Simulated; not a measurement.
# H on a two-dimensional sheet of InSe of the M2X2 type: a line through an energy map, part 2 of 3

One line of a two-coordinate grid on H on a two-dimensional sheet of InSe of the M2X2 type (4 atoms of substrate and one adsorbate in a 1 × 1 cell): position of H5 along the second surface vector, from above Se3 is varied, at position of H5 along the first surface vector, from above Se3 = 0.000.

DFT PBE+D3(BJ), scalar-relativistic, plane waves, PAW. Earlier steps stand in the parts before.

### Step 5. Point (0/9, 4/9) of the map's two axes

Input file input.yaml:

```yaml
crystal:
  lattice:
    - [4.0270578145, 0.0, 0.0]
    - [-2.0135289073, 3.4875343699, 0.0]
    - [0.0, 0.0, 22.3860475324]
  atoms:
    - { symbol: In, position: [0.0, 0.0, 0.3614133163] }
    - { symbol: In, position: [0.0, 0.0, 0.23655055] }
    - { symbol: Se, position: [0.3333333333, 0.6666666667, 0.4192811401] }
    - { symbol: Se, position: [0.3333333333, 0.6666666667, 0.1786827261] }
    - { symbol: H, position: [0.3333333333, 1.1111111111, 0.5532931847], spin: 1.0 }
basis:
  ecutwfc: 420
kpoints:
  mp_grid: { grid: [9, 9, 1] }
hamiltonian:
  xc: pbe
  pseudopotentials: { kind: paw, paw: { folder: soft_1 } }
  dispersion: d3bj
scf:
  occupations: { method: gaussian, width: 0.05 }
output:
  forces: true
  eigenvalues: true
  populations: true
magnetization:
  spin_polarized: true
efield:
  axis: 3
  dipole_correction: true
  ramp_width: 0.04
```

On the command line:

```console
$ dft run input.yaml --threads 1 --pin off --max-ram 3072MiB --backend cpu --events-out ev --progress --plain --runs-dir out
```

Output:

```text
Warning: RAYON_NUM_THREADS=1 ignored (pool sized by the plan → 1); use --threads N
Engine: dft, aarch64-unknown-linux-gnu
Pseudopotentials: kind: paw
Pseudopotential: In, paw, valence charge 13, recommended cutoff 420 eV (normal), <dir>
Pseudopotential: Se, paw, valence charge 16, recommended cutoff 420 eV (normal), <dir>
Pseudopotential: H, paw, valence charge 1, recommended cutoff 420 eV (normal), <dir>
Functional definition: PBE
  parameter kappa = 0.804
  parameter beta = 0.06672455060314922
  exchange = pbe_x(kappa = kappa, mu = beta*pi^2/3)
  correlation = pbe_c(beta = beta)
Crystal: 5 atoms, lattice volume = 314.401 Å³
Basis set: ecut = 420 eV, 6195 PW (Γ), exchange–correlation on 54×54×300 points (8 copies of the dense FFT grid, shifted against one another)
Bands: 36, of which v1, the nominal top of the filled ones, is band 30 counted from 1 (29 counted from 0)
Symmetry: 1 space group operations
k-points: 41 of 81 (time reversal used)
Non-local potential: In, projectors of the file, l = 0: 2, l = 1: 2, l = 2: 2, l = 3: 1
Non-local potential: Se, projectors of the file, l = 0: 2, l = 1: 2, l = 2: 3, l = 3: 1
Non-local potential: H, projectors of the file, l = 0: 2, l = 1: 1
PAW form: soft (Blöchl's): semilocal exchange-correlation on the pseudo side does not see the compensation charge
PAW one-centre angular grid: In, 590 points (default); XC on 64 Gauss nodes
PAW one-centre angular grid: Se, 590 points (default); XC on 64 Gauss nodes
PAW one-centre angular grid: H, 110 points (default); XC on 64 Gauss nodes
Starting moments: Σ|m| = 1 μB on 1 of 5 sites
Initial wavefunctions: pseudopotential atomic-orbital guess
Functional: x = pbe(κ = 0.804, μ = 0.2195149727645171), c = pbe(β = 0.06672455060314922)
SCF iter   1: F=—  HF=-22151.066848 eV  |F-HF|=—  |Δ(HF+E_count)|=         —  Δρ=9.50e-3 (↑9.50e-3 ↓8.92e-3)  dr2=2.01e0  dr2_m=9.15e-3  M=1.000 μB ∫|m|=1.004 μB  β_m=1.00  ethr=3.10e-3  p=-0.000 e·Å  D=-7.46e-7 V/Å  ΔV_dip=0.00 eV  dr2_dipole=1.40e-4  V_vac-E_F(+/−)=5.74/5.74 eV  ⟨swp⟩=9.0  Hψ=14560  notcnv=0
efield: sawtooth ramp at fractional position 0.8460 (placed from the atoms, in the widest stretch of the axis that holds none; the zero of the levels goes with the place), width 0.0400; the density the first Hamiltonian is built on has a dipole p = -0.000 e·Å; the dipole correction subtracts the counter field D = -7.46e-7 V/Å, which shifts the + side's vacuum level by +0.00 eV against the − side's; the planar-averaged density in the ramp window peaks in size at 1.4e-5 e/Å³
preconditioner: auto → Resta (q_TF=auto, 2.064 Å⁻¹)  ε∞=2.0  [insulator: Δε(μ)=1.531 eV  Ē_g=13.265 eV  σ=0.050 eV  W_gap=1.00  n_scr=56 (ndim 8)  ℏωp=13.1 eV  f_vac=0.557  D(μ)=0.00/eV (n_scr^D=0)  ε∞_Penn≈2.0  vacuum switching on, ρ_ref=1.3e-2 e/Å³]
spin=Collinear: Resta preconditioning applied to the charge; magnetization (m = ρ↑ − ρ↓) channel mixes plain (no charge-response kernel on spin).
SCF iter   2: F=—  HF=-22150.683267 eV  |F-HF|=—  |Δ(HF+E_count)|=   3.84e-1  Δρ=5.85e-3 (↑5.85e-3 ↓5.54e-3)  dr2=4.53e-1  dr2_m=2.66e-3  M=1.000 μB ∫|m|=1.007 μB  β_m=1.00  ethr=3.10e-3  p=-0.004 e·Å  D=-2.03e-3 V/Å  ΔV_dip=0.05 eV  dr2_dipole=6.36e-5  V_vac-E_F(+/−)=5.77/5.73 eV  ⟨swp⟩=3.0  Hψ=4420  notcnv=0  defer=99  κ⁻¹=1.0e0(r=1)
SCF iter   3: F=—  HF=-22150.621931 eV  |F-HF|=—  |Δ(HF+E_count)|=   6.13e-2  Δρ=3.64e-3 (↑3.64e-3 ↓3.44e-3)  dr2=1.38e-1  dr2_m=9.34e-4  M=1.000 μB ∫|m|=1.009 μB  β_m=1.00  ethr=7.69e-4  p=-0.000 e·Å  D=-2.47e-4 V/Å  ΔV_dip=0.01 eV  dr2_dipole=4.03e-5  V_vac-E_F(+/−)=5.52/5.51 eV  ⟨swp⟩=2.9  Hψ=4030  notcnv=0  defer=100  κ⁻¹=5.4e-2(r=2)
SCF iter   4: F=—  HF=-22150.616908 eV  |F-HF|=—  |Δ(HF+E_count)|=   5.02e-3  Δρ=1.30e-3 (↑1.30e-3 ↓1.29e-3)  dr2=1.64e-2  dr2_m=6.72e-5  M=1.000 μB ∫|m|=1.009 μB  β_m=1.00  ethr=2.33e-4  p=-0.004 e·Å  D=-2.58e-3 V/Å  ΔV_dip=0.06 eV  dr2_dipole=3.35e-4  V_vac-E_F(+/−)=5.24/5.18 eV  ⟨swp⟩=2.9  Hψ=4777  notcnv=0  defer=100  κ⁻¹=4.6e-3(r=3)
SCF iter   5: F=—  HF=-22150.618435 eV  |F-HF|=—  |Δ(HF+E_count)|=   1.53e-3  Δρ=6.74e-4 (↑6.74e-4 ↓6.66e-4)  dr2=5.35e-3  dr2_m=1.14e-5  M=1.000 μB ∫|m|=1.009 μB  β_m=1.20  ethr=2.78e-5  p=0.003 e·Å  D=1.82e-3 V/Å  ΔV_dip=-0.04 eV  dr2_dipole=5.64e-4  V_vac-E_F(+/−)=5.18/5.23 eV  ⟨swp⟩=2.0  Hψ=3617  notcnv=0  defer=100
Mixer restart at iter 5: flushing history
spin-set hold released at iteration 5 (site moments contracting): the magnetisation degrees of freedom join the quasi-Newton model from the next iteration; the mixer history was flushed
SCF iter   6: F=—  HF=-22150.618206 eV  |F-HF|=—  |Δ(HF+E_count)|=   2.30e-4  Δρ=4.59e-4 (↑4.58e-4 ↓4.59e-4)  dr2=2.53e-3  dr2_m=3.04e-7  M=1.000 μB ∫|m|=1.009 μB  β_m=0.39  ethr=9.06e-6  p=-0.004 e·Å  D=-2.24e-3 V/Å  ΔV_dip=0.05 eV  dr2_dipole=3.02e-4  V_vac-E_F(+/−)=5.22/5.17 eV  ⟨swp⟩=2.8  Hψ=3485  notcnv=0  defer=100
density mixer auto → msr1: gapped (density of states about μ 0.05 of a free-electron gas's, 56 screened modes)
SCF iter   7: F=—  HF=-22150.619112 eV  |F-HF|=—  |Δ(HF+E_count)|=   9.06e-4  Δρ=3.02e-4 (↑3.02e-4 ↓3.02e-4)  dr2=1.40e-3  dr2_m=7.23e-8  M=1.000 μB ∫|m|=1.009 μB  β_m=0.49  ethr=4.29e-6  p=0.002 e·Å  D=1.27e-3 V/Å  ΔV_dip=-0.03 eV  dr2_dipole=2.16e-4  V_vac-E_F(+/−)=5.17/5.20 eV  ⟨swp⟩=1.9  Hψ=3469  notcnv=0  defer=107
SCF iter   8: F=—  HF=-22150.619915 eV  |F-HF|=—  |Δ(HF+E_count)|=   8.04e-4  Δρ=7.32e-5 (↑7.13e-5 ↓7.32e-5)  dr2=8.78e-5  dr2_m=3.43e-6  M=1.000 μB ∫|m|=1.009 μB  β_m=0.51  ethr=2.37e-6  p=-0.000 e·Å  D=-1.18e-5 V/Å  ΔV_dip=0.00 eV  dr2_dipole=3.63e-6  V_vac-E_F(+/−)=5.18/5.18 eV  ⟨swp⟩=2.3  Hψ=3756  notcnv=0  defer=107
SCF iter   9: F=—  HF=-22150.620449 eV  |F-HF|=—  |Δ(HF+E_count)|=   5.34e-4  Δρ=3.31e-5 (↑3.31e-5 ↓3.13e-5)  dr2=2.01e-5  dr2_m=1.54e-6  M=1.000 μB ∫|m|=1.009 μB  β_m=0.53  ethr=1.49e-7  p=0.000 e·Å  D=2.17e-4 V/Å  ΔV_dip=-0.00 eV  dr2_dipole=8.16e-7  V_vac-E_F(+/−)=5.17/5.17 eV  ⟨swp⟩=3.3  Hψ=5902  notcnv=0  defer=107
SCF iter  10: F=—  HF=-22150.620984 eV  |F-HF|=—  |Δ(HF+E_count)|=   5.35e-4  Δρ=2.08e-5 (↑1.82e-5 ↓2.08e-5)  dr2=5.55e-6  dr2_m=7.13e-7  M=1.000 μB ∫|m|=1.009 μB  β_m=0.77  ethr=3.41e-8  p=0.000 e·Å  D=2.41e-5 V/Å  ΔV_dip=-0.00 eV  dr2_dipole=1.79e-6  V_vac-E_F(+/−)=5.18/5.18 eV  ⟨swp⟩=3.3  Hψ=5036  notcnv=0  defer=107
SCF iter  11: F=—  HF=-22150.621237 eV  |F-HF|=—  |Δ(HF+E_count)|=   2.53e-4  Δρ=9.89e-6 (↑9.89e-6 ↓8.25e-6)  dr2=1.10e-6  dr2_m=1.58e-7  M=1.000 μB ∫|m|=1.009 μB  β_m=0.88  ethr=9.40e-9  p=-0.001 e·Å  D=-6.51e-4 V/Å  ΔV_dip=0.01 eV  dr2_dipole=2.59e-7  V_vac-E_F(+/−)=5.19/5.18 eV  ⟨swp⟩=3.6  Hψ=5558  notcnv=0  defer=107
SCF iter  12: F=—  HF=-22150.621259 eV  |F-HF|=—  |Δ(HF+E_count)|=   2.16e-5  Δρ=2.84e-6 (↑2.84e-6 ↓2.40e-6)  dr2=2.06e-7  dr2_m=2.29e-9  M=1.000 μB ∫|m|=1.009 μB  β_m=0.85  ethr=1.86e-9  p=-0.002 e·Å  D=-1.08e-3 V/Å  ΔV_dip=0.02 eV  dr2_dipole=4.07e-8  V_vac-E_F(+/−)=5.20/5.18 eV  ⟨swp⟩=3.3  Hψ=6174  notcnv=0  defer=107
iter 13 met the thresholds in force, and the SCF goes on: an eigenvalue changes by 1.12 meV, over its tolerance of 0.50 meV (output.eigenvalues, Limitations)
SCF iter  13: F=-22150.621259 eV  HF=-22150.621259 eV  |F-HF|=1.02e-8  |Δ(HF+E_count)|=   4.59e-7  Δρ=7.40e-7 (↑7.40e-7 ↓6.79e-7)  dr2=8.34e-9  dr2_m=1.08e-10  M=1.000 μB ∫|m|=1.009 μB  β_m=0.82  ethr=1.69e-10  p=-0.002 e·Å  D=-1.01e-3 V/Å  ΔV_dip=0.02 eV  dr2_dipole=1.76e-10  V_vac-E_F(+/−)=5.20/5.18 eV  ⟨swp⟩=12.7  Hψ=12616  notcnv=0
iter 14 met the thresholds in force, and the SCF goes on: an eigenvalue changes by 1.19 meV, over its tolerance of 0.50 meV (output.eigenvalues, Limitations)
SCF iter  14: F=-22150.621259 eV  HF=-22150.621259 eV  |F-HF|=4.39e-9  |Δ(HF+E_count)|=   9.96e-9  Δρ=2.91e-7 (↑2.86e-7 ↓2.91e-7)  dr2=1.12e-9  dr2_m=1.20e-11  M=1.000 μB ∫|m|=1.009 μB  β_m=0.75  ethr=1.41e-11  p=-0.002 e·Å  D=-1.01e-3 V/Å  ΔV_dip=0.02 eV  dr2_dipole=1.07e-11  V_vac-E_F(+/−)=5.20/5.18 eV  ⟨swp⟩=1.6  Hψ=8917  notcnv=0
SCF iter  15: F=-22150.621259 eV  HF=-22150.621259 eV  |F-HF|=9.90e-10  |Δ(HF+E_count)|=   5.22e-9  Δρ=7.33e-8 (↑7.33e-8 ↓7.07e-8)  dr2=1.94e-10  dr2_m=4.91e-12  M=1.000 μB ∫|m|=1.009 μB  ethr=1.90e-12  p=-0.002 e·Å  D=-1.01e-3 V/Å  ΔV_dip=0.02 eV  dr2_dipole=4.28e-11  V_vac-E_F(+/−)=5.20/5.18 eV  ⟨swp⟩=2.4  Hψ=8797  notcnv=0
SCF 1 converged in 15 iterations: F = -22150.621259 eV  dr2 = 1.94e-10
SCF converged after 15 iterations
an eigenvalue changed by more than its tolerance at an iteration that met the thresholds in force, so the SCF went on 2 times: the last check found none over its tolerance
Magnetization: 1.0000 μB (30.0000 up, 29.0000 down)
Absolute magnetization: 1.0086 μB (∫|ρ↑−ρ↓|, with the PAW one-centre terms)
Spin contamination: 0.0004 ħ² per cell (⟨S²⟩ above its minimum at these occupations)
Per-site moments (μB) at R_I (Å): [(0.001595636701025421, 1.0978914543103266), (0.0010271487446562434, 1.0978914547597753), (0.005574134927500962, 1.0978914543103266), (0.002259065473476798, 1.0978914547597753), (0.917772911466564, 1.441001103831127)]
Free energy (F): -22150.621259 eV
Harris-Foulkes:  -22150.621259 eV  (|F-HF|=9.90e-10)
Internal energy: -22150.621259 eV  (E = F + TS)
E sigma→0 (E₀):  -22150.621259 eV
Fermi energy:    -0.505091 eV
Dipole field:    D = -0.001013 V/Å  (p = -0.001760 e·Å, saw-weighted, corrected)
Work function:   Φ+ = 5.2006 eV   Φ− = 5.1779 eV
Levels:          The Fermi level and band energies are counted from a zero that moves with the ramp; work functions are not
--- Per-component energies (eV) ---
  E_band       = -1366.717087
  E_kinetic    = 668.911118
  E_local      = -42429.855285  (includes V_loc(G=0)·N_el)
  E_nonlocal   = -53.788174
  E_hartree    = 20874.314959
  E_xc         = -463.020353
  E_vxc        = -368.271459  (∫ρ·V_xc dr)
  E_paw        = -12679.864158  (= ΣΔE_a)
  E_vpaw       = -932.257742  (= ΣTr[D̂ρ^β])
  E_aug_tail   = -0.001186  (compensation charges beyond the density's cutoff)
  E_efield     = 0.000001  (sawtooth field / dipole correction)
  E_vefield    = -0.083892  (∫n·V_field dr)
  E_ewald      = 11933.610149
  E_disp       = -0.928331  (pairwise vdW)
  E_smearing   = -0.000000  (= −TS)
  E_closure    = 0.000000  (closes the sum)
  Σ components = -22150.621259   (vs F -22150.621259, Δ=0.00e0)
--- Forces (eV/Å), atoms counted from 1 ---
  atom   1  In     0.00112141     0.00060884     0.00594440
  atom   2  In    -0.00014255    -0.00045764     0.00021558
  atom   3  Se     0.00098730    -0.00250785     0.01733873
  atom   4  Se    -0.00009998    -0.00019125     0.00254336
  atom   5  H     -0.00186617     0.00254795    -0.02604259
  max |Σ_I F_I| component: 5.14e-7 eV/Å
--- Band table (eV; the first three rows and the last of 82) ---
  k-point 0 ↑: bands = ["-47.9647", "-47.9646", "-47.9587", "-47.9587", "-47.9374", "-47.9372", "-47.9302", "-47.9302", "-47.9270", "-47.9195", "-15.3274", "-15.1427", "-15.1426", "-15.0597", "-15.0597", "-15.0529", "-15.0528", "-14.8767", "-14.8766", "-14.8453", "-13.8265", "-13.6958", "-6.6664", "-4.4086", "-3.2633", "-1.7706", "-1.7701", "-1.6971", "-1.6966", "-1.3008", "0.3738", "1.5358", "3.7574", "3.7581", "4.2427", "4.3936"]
  k-point 1 ↑: bands = ["-47.9647", "-47.9646", "-47.9587", "-47.9587", "-47.9374", "-47.9372", "-47.9302", "-47.9302", "-47.9270", "-47.9195", "-15.3267", "-15.1824", "-15.1410", "-15.1042", "-15.0560", "-15.0513", "-15.0467", "-14.9042", "-14.8777", "-14.8067", "-13.7044", "-13.5801", "-6.6033", "-4.4334", "-3.2782", "-2.4044", "-2.2561", "-1.9180", "-1.8275", "-1.2622", "0.9127", "2.1233", "3.1581", "3.8700", "4.3024", "4.4991"]
  k-point 2 ↑: bands = ["-47.9647", "-47.9645", "-47.9587", "-47.9586", "-47.9374", "-47.9372", "-47.9302", "-47.9302", "-47.9270", "-47.9195", "-15.3386", "-15.2509", "-15.1969", "-15.1390", "-15.0640", "-15.0301", "-15.0287", "-14.9238", "-14.8802", "-14.7647", "-13.3955", "-13.2856", "-6.4898", "-4.7431", "-3.5388", "-3.2168", "-2.7178", "-2.2525", "-2.1269", "-1.3262", "1.4252", "1.8262", "3.4422", "3.7095", "4.0172", "4.7696"]
  k-point 40 ↓: bands = ["-47.9635", "-47.9634", "-47.9584", "-47.9582", "-47.9360", "-47.9359", "-47.9297", "-47.9297", "-47.9255", "-47.9188", "-15.4144", "-15.3103", "-15.2711", "-15.1451", "-15.0706", "-14.9996", "-14.9992", "-14.9340", "-14.8864", "-14.7201", "-12.8184", "-12.7389", "-6.6551", "-5.7623", "-3.8695", "-3.0787", "-3.0593", "-2.7449", "-1.9007", "1.3339", "1.4364", "3.1748", "3.3542", "3.6890", "4.0641", "5.6077"]
--- Löwdin populations: 5 sites ---
  site symbol       q [e]    m [muB]
     0     In     12.7654     0.0065
     1     In     12.7578     0.0018
     2     Se     16.1758    -0.0010
     3     Se     16.1793     0.0034
     4      H      0.9998     0.9870
  spilling = 0.002065 (of n_electrons = 59.000000)
```

Wall time 2.8 min (1 thread of Arm Neoverse V2, shared host); peak memory 0.88 GiB.

From the log: gap on the mesh 1.50 eV; ionisation potential 5.95 eV (top face), 5.93 eV (bottom face); electron affinity 4.45 eV (top face), 4.43 eV (bottom face).

(Continued in part 3 of 3.)
